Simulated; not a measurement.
# ZnIn31P32H defect cell: relaxing the atoms and phonons

Computed with an electronic-structure code (DFT HSE06, scalar-relativistic, plane waves, PAW, unless a step's input says otherwise).

### Step 1. The system as given

Symmetry: R3m, No. 160, trigonal system. The conventional cell has a = 16.577 Å, b = 16.577 Å, c = 20.303 Å, α = 90.00°, β = 90.00°, γ = 120.00°. Around H (site symmetry 3m) lie 1 P at 1.43 Å and 1 Zn at 1.91 Å. P (site symmetry 3m) has 1 H at 1.43 Å as nearest neighbours. Zn (site symmetry 3m) is surrounded by 1 H at 1.91 Å and 3 P at 2.43 Å. Around In (site symmetry m) lie 4 P at 2.44 to 2.54 Å. Around P (site symmetry m) lie 1 Zn at 2.43 Å and 3 In at 2.54 Å. Around P (site symmetry 1) lie 4 In at 2.54 Å. In (site symmetry 1) has 4 P at 2.54 Å as nearest neighbours. Around P (site symmetry m) lie 4 In at 2.54 Å.

As a file:

```cif
data_structure
_symmetry_space_group_name_H-M 'R3m:H'
_symmetry_Int_Tables_number 160
_cell_length_a 16.5774
_cell_length_b 16.5774
_cell_length_c 20.3031
_cell_angle_alpha 90.000
_cell_angle_beta 90.000
_cell_angle_gamma 120.000
_cell_volume 4831.99
loop_
_atom_site_label
_atom_site_type_symbol
_atom_site_symmetry_multiplicity
_atom_site_Wyckoff_symbol
_atom_site_fract_x
_atom_site_fract_y
_atom_site_fract_z
_atom_site_occupancy
H1 H 3 a 0.00000 0.00000 0.57181 1
P1 P 3 a 0.00000 0.00000 0.64224 1
Zn1 Zn 3 a 0.00000 0.00000 0.47784 1
In1 In 9 b 0.83333 0.91667 0.66667 1
P2 P 9 b 0.16667 0.08333 0.45833 1
P3 P 18 c 0.00000 0.75000 0.62500 1
In2 In 18 c 0.00000 0.75000 0.50000 1
P4 P 9 b 0.83333 0.91667 0.79167 1
In3 In 9 b 0.66667 0.83333 0.33333 1
P5 P 9 b 0.66667 0.83333 0.45833 1
In4 In 9 b 0.16667 0.08333 0.33333 1
In5 In 9 b 0.50000 0.75000 0.50000 1
P6 P 9 b 0.83333 0.91667 0.29167 1
In6 In 18 c 0.66667 0.58333 0.33333 1
P7 P 18 c 0.66667 0.58333 0.45833 1
In7 In 9 b 0.83333 0.66667 0.16667 1
P8 P 9 b 0.50000 0.75000 0.62500 1
In8 In 9 b 0.83333 0.91667 0.16667 1
P9 P 9 b 0.83333 0.66667 0.29167 1
In9 In 3 a 0.00000 0.00000 0.00000 1
P10 P 3 a 0.00000 0.00000 0.12500 1
```

### Step 2. Relaxing the atoms: ZnIn31P32H defect cell, no spin

Input file input.yaml:

```yaml
crystal:
  lattice:
    - [11.722, 0.0, 0.0]
    - [0.0, 11.722, 0.0]
    - [0.0, 0.0, 11.722]
  atoms:
    - { symbol: H, position: [0.57180615, 0.57180615, 0.57180615] }
    - { symbol: P, position: [0.64223875, 0.64223875, 0.64223875] }
    - { symbol: Zn, position: [0.4778359, 0.4778359, 0.4778359] }
    - { symbol: In, position: [0.5, 0.75, 0.75] }
    - { symbol: In, position: [0.75, 0.5, 0.75] }
    - { symbol: In, position: [0.75, 0.75, 0.5] }
    - { symbol: P, position: [0.625, 0.375, 0.375] }
    - { symbol: P, position: [0.375, 0.625, 0.375] }
    - { symbol: P, position: [0.375, 0.375, 0.625] }
    - { symbol: P, position: [0.625, 0.375, 0.875] }
    - { symbol: P, position: [0.625, 0.875, 0.375] }
    - { symbol: P, position: [0.375, 0.625, 0.875] }
    - { symbol: P, position: [0.875, 0.625, 0.375] }
    - { symbol: P, position: [0.375, 0.875, 0.625] }
    - { symbol: P, position: [0.875, 0.375, 0.625] }
    - { symbol: In, position: [0.5, 0.25, 0.75] }
    - { symbol: In, position: [0.5, 0.75, 0.25] }
    - { symbol: In, position: [0.25, 0.5, 0.75] }
    - { symbol: In, position: [0.75, 0.5, 0.25] }
    - { symbol: In, position: [0.25, 0.75, 0.5] }
    - { symbol: In, position: [0.75, 0.25, 0.5] }
    - { symbol: P, position: [0.625, 0.875, 0.875] }
    - { symbol: P, position: [0.875, 0.625, 0.875] }
    - { symbol: P, position: [0.875, 0.875, 0.625] }
    - { symbol: In, position: [0.0, 0.5, 0.5] }
    - { symbol: In, position: [0.5, 0.0, 0.5] }
    - { symbol: In, position: [0.5, 0.5, 0.0] }
    - { symbol: P, position: [0.125, 0.625, 0.625] }
    - { symbol: P, position: [0.625, 0.125, 0.625] }
    - { symbol: P, position: [0.625, 0.625, 0.125] }
    - { symbol: In, position: [0.5, 0.25, 0.25] }
    - { symbol: In, position: [0.25, 0.5, 0.25] }
    - { symbol: In, position: [0.25, 0.25, 0.5] }
    - { symbol: In, position: [0.0, 0.75, 0.75] }
    - { symbol: In, position: [0.75, 0.0, 0.75] }
    - { symbol: In, position: [0.75, 0.75, 0.0] }
    - { symbol: P, position: [0.125, 0.375, 0.375] }
    - { symbol: P, position: [0.375, 0.125, 0.375] }
    - { symbol: P, position: [0.375, 0.375, 0.125] }
    - { symbol: In, position: [0.0, 0.25, 0.75] }
    - { symbol: In, position: [0.0, 0.75, 0.25] }
    - { symbol: In, position: [0.25, 0.0, 0.75] }
    - { symbol: In, position: [0.75, 0.0, 0.25] }
    - { symbol: In, position: [0.25, 0.75, 0.0] }
    - { symbol: In, position: [0.75, 0.25, 0.0] }
    - { symbol: P, position: [0.125, 0.375, 0.875] }
    - { symbol: P, position: [0.125, 0.875, 0.375] }
    - { symbol: P, position: [0.375, 0.125, 0.875] }
    - { symbol: P, position: [0.875, 0.125, 0.375] }
    - { symbol: P, position: [0.375, 0.875, 0.125] }
    - { symbol: P, position: [0.875, 0.375, 0.125] }
    - { symbol: In, position: [0.0, 0.0, 0.5] }
    - { symbol: In, position: [0.0, 0.5, 0.0] }
    - { symbol: In, position: [0.5, 0.0, 0.0] }
    - { symbol: P, position: [0.125, 0.875, 0.875] }
    - { symbol: P, position: [0.875, 0.125, 0.875] }
    - { symbol: P, position: [0.875, 0.875, 0.125] }
    - { symbol: In, position: [0.0, 0.25, 0.25] }
    - { symbol: In, position: [0.25, 0.0, 0.25] }
    - { symbol: In, position: [0.25, 0.25, 0.0] }
    - { symbol: P, position: [0.125, 0.125, 0.625] }
    - { symbol: P, position: [0.125, 0.625, 0.125] }
    - { symbol: P, position: [0.625, 0.125, 0.125] }
    - { symbol: In, position: [0.0, 0.0, 0.0] }
    - { symbol: P, position: [0.125, 0.125, 0.125] }
scf:
  occupations: { method: fixed }
output:
  forces: true
  stress: false
  eigenvalues: true
kpoints:
  mp_grid: { grid: [1, 1, 1] }
hamiltonian:
  xc: hse06
relax:
  f_tol: 0.01
  max_steps: 80
```

Run with:

```console
$ dft run input.yaml --threads 8 --pin off --max-ram 20480MiB --backend cpu --events-out ev --progress --plain --runs-dir out
```

**Question.** How long does this run take on 8 threads of Arm Neoverse V1, shared host, and how much memory does it need?

About 17 min, with a peak of 5.2 GiB.
